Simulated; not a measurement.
# In3Ga9As6P6 interface cell: levels of theory, part 2 of 2

The task, for In3Ga9As6P6 interface cell: compare levels of theory; the runs are relaxing the atoms and single point.

DFT PBEsol, scalar-relativistic, plane waves, PAW, and further levels as typed in the inputs. Earlier steps stand in the parts before.

**5. Single point: r2SCAN**

It takes the final geometry of step 2.

Input file input.yaml:

```yaml
crystal:
  lattice:
    - [3.997274634, 0.0, 0.0]
    - [0.0, 3.997274634, 0.0]
    - [0.0, 0.0, 33.918]
  atoms:
    - { symbol: Ga, position: [0.0, 0.0, 0.0005085585] }
    - { symbol: As, position: [0.5, 0.0, 0.0421089566] }
    - { symbol: Ga, position: [0.5, 0.5, 0.0836308423] }
    - { symbol: As, position: [0.0, 0.5, 0.1252326009] }
    - { symbol: Ga, position: [0.0, 0.0, 0.1668164802] }
    - { symbol: As, position: [0.5, 0.0, 0.2084079182] }
    - { symbol: Ga, position: [0.5, 0.5, 0.25] }
    - { symbol: As, position: [0.0, 0.5, 0.2915920818] }
    - { symbol: Ga, position: [0.0, 0.0, 0.3331835198] }
    - { symbol: As, position: [0.5, 0.0, 0.3747673991] }
    - { symbol: Ga, position: [0.5, 0.5, 0.4163691577] }
    - { symbol: As, position: [0.0, 0.5, 0.4578910434] }
    - { symbol: Ga, position: [0.0, 0.0, 0.4994914415] }
    - { symbol: P, position: [0.5, 0.0, 0.5376825098] }
    - { symbol: In, position: [0.5, 0.5, 0.5830462388] }
    - { symbol: P, position: [0.0, 0.5, 0.6283255356] }
    - { symbol: Ga, position: [0.0, 0.0, 0.666528713] }
    - { symbol: P, position: [0.5, 0.0, 0.7047245541] }
    - { symbol: In, position: [0.5, 0.5, 0.75] }
    - { symbol: P, position: [0.0, 0.5, 0.7952754459] }
    - { symbol: Ga, position: [0.0, 0.0, 0.833471287] }
    - { symbol: P, position: [0.5, 0.0, 0.8716744644] }
    - { symbol: In, position: [0.5, 0.5, 0.9169537612] }
    - { symbol: P, position: [0.0, 0.5, 0.9623174902] }
scf:
  occupations: { method: fixed }
  n_extra_bands: 4
output:
  write_density: true
  write_potential: true
  elf: true
  volumetric_format: npy
kpoints:
  mp_grid: { grid: [6, 6, 1] }
hamiltonian:
  xc: r2scan
```

Launch:

```
$ dft run input.yaml --threads 4 --pin off --max-ram 11264MiB --backend cpu --events-out ev --progress --plain --runs-dir out
```

Standard output (excerpt; [...] marks lines left out):

```text
Warning: RAYON_NUM_THREADS=4 ignored (pool sized by the plan → 4); use --threads N
scf.n_extra_bands = 4 over 138 filled bands (N_el = 276.0): the run solves 142 bands
[...]
Pseudopotentials: kind: paw
Pseudopotential: Ga, paw, valence charge 13, recommended cutoff 500 eV (meta_gga), Ga.paw
Pseudopotential: As, paw, valence charge 15, recommended cutoff 500 eV (meta_gga), As.paw
Pseudopotential: P, paw, valence charge 5, recommended cutoff 500 eV (meta_gga), P.paw
Pseudopotential: In, paw, valence charge 13, recommended cutoff 500 eV (meta_gga), In.paw
Functional definition: r2SCAN
[...]
Crystal: 24 atoms, lattice volume = 541.949 Å³
Basis set: ecut = 500 eV, 13763 PW (Γ), exchange–correlation on 120×120×1000 points (64 copies of the dense FFT grid, shifted against one another)
Bands: 142, of which v1, the nominal top of the filled ones, is band 138 counted from 1 (137 counted from 0)
Symmetry: 8 space group operations
Space group: P-4m2 (ITA 115), of the structure as read, at distance tolerance 8.2e-5 Å
k-points: 10 of 36
[...]
SCF iter   1: F=—  HF=-84700.688890 eV  |F-HF|=—  |Δ(HF+E_count)|=         —  Δρ=7.76e-3  dr2=1.97e-1  dr2_τ=8.38e-2  ethr=1.77e-3  ⟨swp⟩=5.2  Hψ=5202  notcnv=0  defer=7
[...]
SCF iter   9: F=-84700.792583 eV  HF=-84700.792583 eV  |F-HF|=3.78e-9  |Δ(HF+E_count)|=   1.31e-7  Δρ=2.38e-6  dr2=4.14e-8  dr2_τ=1.25e-9  ethr=3.62e-11  ⟨swp⟩=8.3  Hψ=5988  notcnv=0
[...]
SCF converged after 9 iterations
Free energy (F): -84700.792583 eV
[...]
E sigma→0 (E₀):  -84700.792583 eV
Fermi energy:    7.517916 eV
[...]
--- Band table (eV; the first three rows and the last of 10) ---
[...]
```

It took 36 s on 4 threads of AMD EPYC 7R13 (Zen 3), shared host; peak memory 3.3 GiB.

Density in a lattice plane of the grid's cell (edges 4.00 and 33.92 Å, at 0.500 of the third edge), which holds Ga and As and In and P.

Ten even steps from ' ' (0.02 e/Å³) to '@' (46.94 e/Å³):
```
            
            
            
            
      ::    
            
            
            
            
            
==          
            
            
==          
      @@    
            
            
            
            
            
```
Columns run along the first of these edges and rows up along the second, over one cell in 6 and 20 even steps from the bottom left corner. Atoms in the plane (fractional): Ga at (0.50, 0.08), As at (0.00, 0.13), Ga at (0.50, 0.25), As at (0.00, 0.29), Ga at (0.50, 0.42), As at (0.00, 0.46), In at (0.50, 0.58), P at (0.00, 0.63), In at (0.50, 0.75), P at (0.00, 0.80), In at (0.50, 0.92), P at (0.00, 0.96).

ELF in the same plane.

Values, 12 rows by 6 columns:
```
0.46 0.29 0.17 0.00 0.17 0.29
0.63 0.42 0.06 0.01 0.06 0.42
0.47 0.30 0.17 0.00 0.17 0.30
0.62 0.41 0.05 0.01 0.05 0.41
0.48 0.30 0.17 0.00 0.17 0.30
0.52 0.32 0.04 0.02 0.04 0.32
0.53 0.51 0.18 0.33 0.18 0.51
0.52 0.33 0.05 0.01 0.05 0.33
0.52 0.50 0.18 0.26 0.18 0.50
0.53 0.34 0.05 0.01 0.05 0.34
0.51 0.49 0.18 0.33 0.18 0.49
0.63 0.43 0.06 0.02 0.06 0.43
```
Columns run along the first of these edges and rows up along the second, over one cell in 6 and 12 even steps from the bottom left corner. Atoms in the plane (fractional): Ga at (0.50, 0.08), As at (0.00, 0.13), Ga at (0.50, 0.25), As at (0.00, 0.29), Ga at (0.50, 0.42), As at (0.00, 0.46), In at (0.50, 0.58), P at (0.00, 0.63), In at (0.50, 0.75), P at (0.00, 0.80), In at (0.50, 0.92), P at (0.00, 0.96).

Both are smooth fields of the valence electrons: close to the nuclei they are not physical.

Outside the cores ELF peaks at 0.91 on the P–Ga line, 0.9 Å from P; 0.90 on the P–In line, 0.8 Å from P; 0.90 in the shell around P, 0.8 Å from P.

**6. Single point: PBE with spin-orbit coupling**

It takes the final geometry of step 2.

input.yaml: that of step 5 with these lines changed.

```diff
@@ -33,7 +33,3 @@
   n_extra_bands: 4
-output:
-  write_density: true
-  write_potential: true
-  elf: true
-  volumetric_format: npy
+output: {}
 kpoints:
@@ -41,2 +37,6 @@
 hamiltonian:
-  xc: r2scan
+  xc: pbe
+  pseudopotentials: { kind: paw_fr }
+magnetization:
+  noncollinear: true
+  spin_orbit: true
```

Launch:

```
$ dft run input.yaml --threads 4 --pin off --max-ram 11264MiB --backend cpu --events-out ev --progress --plain --runs-dir out
```

Standard output (excerpt; [...] marks lines left out):

```text
[...]
SCF converged after 11 iterations
Magnetization: |M| = 0.0000 μB,  M = (+0.0000, +0.0000, +0.0000) μB
Absolute magnetization: 0.0000 μB (∫|m|)
  site 0: m = (+0.0000, +0.0000, +0.0000) μB, |m| = 0.0000 μB  (R = 0.98 Å)
  site 1: m = (+0.0000, +0.0000, +0.0000) μB, |m| = 0.0000 μB  (R = 1.01 Å)
  site 2: m = (+0.0000, +0.0000, +0.0000) μB, |m| = 0.0000 μB  (R = 1.01 Å)
  site 3: m = (+0.0000, +0.0000, +0.0000) μB, |m| = 0.0000 μB  (R = 1.01 Å)
  site 4: m = (+0.0000, +0.0000, +0.0000) μB, |m| = 0.0000 μB  (R = 1.01 Å)
  site 5: m = (+0.0000, +0.0000, +0.0000) μB, |m| = 0.0000 μB  (R = 1.01 Å)
  site 6: m = (+0.0000, +0.0000, +0.0000) μB, |m| = 0.0000 μB  (R = 1.01 Å)
  site 7: m = (+0.0000, +0.0000, +0.0000) μB, |m| = 0.0000 μB  (R = 1.01 Å)
  site 8: m = (+0.0000, +0.0000, +0.0000) μB, |m| = 0.0000 μB  (R = 1.01 Å)
[...]
  site 12: m = (+0.0000, +0.0000, +0.0000) μB, |m| = 0.0000 μB  (R = 0.98 Å)
  site 13: m = (+0.0000, +0.0000, +0.0000) μB, |m| = 0.0000 μB  (R = 0.98 Å)
  site 14: m = (+0.0000, +0.0000, +0.0000) μB, |m| = 0.0000 μB  (R = 1.04 Å)
  site 15: m = (+0.0000, +0.0000, +0.0000) μB, |m| = 0.0000 μB  (R = 0.98 Å)
  site 16: m = (+0.0000, +0.0000, +0.0000) μB, |m| = 0.0000 μB  (R = 0.98 Å)
  site 17: m = (+0.0000, +0.0000, +0.0000) μB, |m| = 0.0000 μB  (R = 0.98 Å)
  site 18: m = (+0.0000, +0.0000, +0.0000) μB, |m| = 0.0000 μB  (R = 1.04 Å)
  site 19: m = (+0.0000, +0.0000, +0.0000) μB, |m| = 0.0000 μB  (R = 0.98 Å)
  site 20: m = (+0.0000, +0.0000, +0.0000) μB, |m| = 0.0000 μB  (R = 0.98 Å)
  site 21: m = (+0.0000, +0.0000, +0.0000) μB, |m| = 0.0000 μB  (R = 0.98 Å)
  site 22: m = (+0.0000, +0.0000, +0.0000) μB, |m| = 0.0000 μB  (R = 1.04 Å)
  site 23: m = (+0.0000, +0.0000, +0.0000) μB, |m| = 0.0000 μB  (R = 0.98 Å)
Free energy (F): -84526.522312 eV
[...]
E sigma→0 (E₀):  -84526.522312 eV
Fermi energy:    7.815307 eV
[...]
```

Wall time 3.9 min (4 threads of AMD EPYC 7R13 (Zen 3), shared host); peak memory 10 GiB.

**7. The runs side by side**

What follows sums up all 2 parts.

```
step                         level  energy (eV)  gap on the mesh (eV)     time
   2                        PBEsol   -83590.555                  0.63     67 s
   3                           LDA   -82739.287                   n/a     16 s
   4                           PBE   -84519.243                   n/a     15 s
   5                        r2SCAN   -84700.793                  1.17     36 s
   6  PBE with spin-orbit coupling   -84526.522                   n/a  3.9 min
```

Totals of different systems or levels have different zeros; only balanced differences at one level mean anything.

**Reading.** The rows set the runs side by side; convergence of the settings was not tested in this session.

These are semilocal Kohn-Sham gaps, which aren't the measured quantity. Such gaps usually fall short of the measured ones.
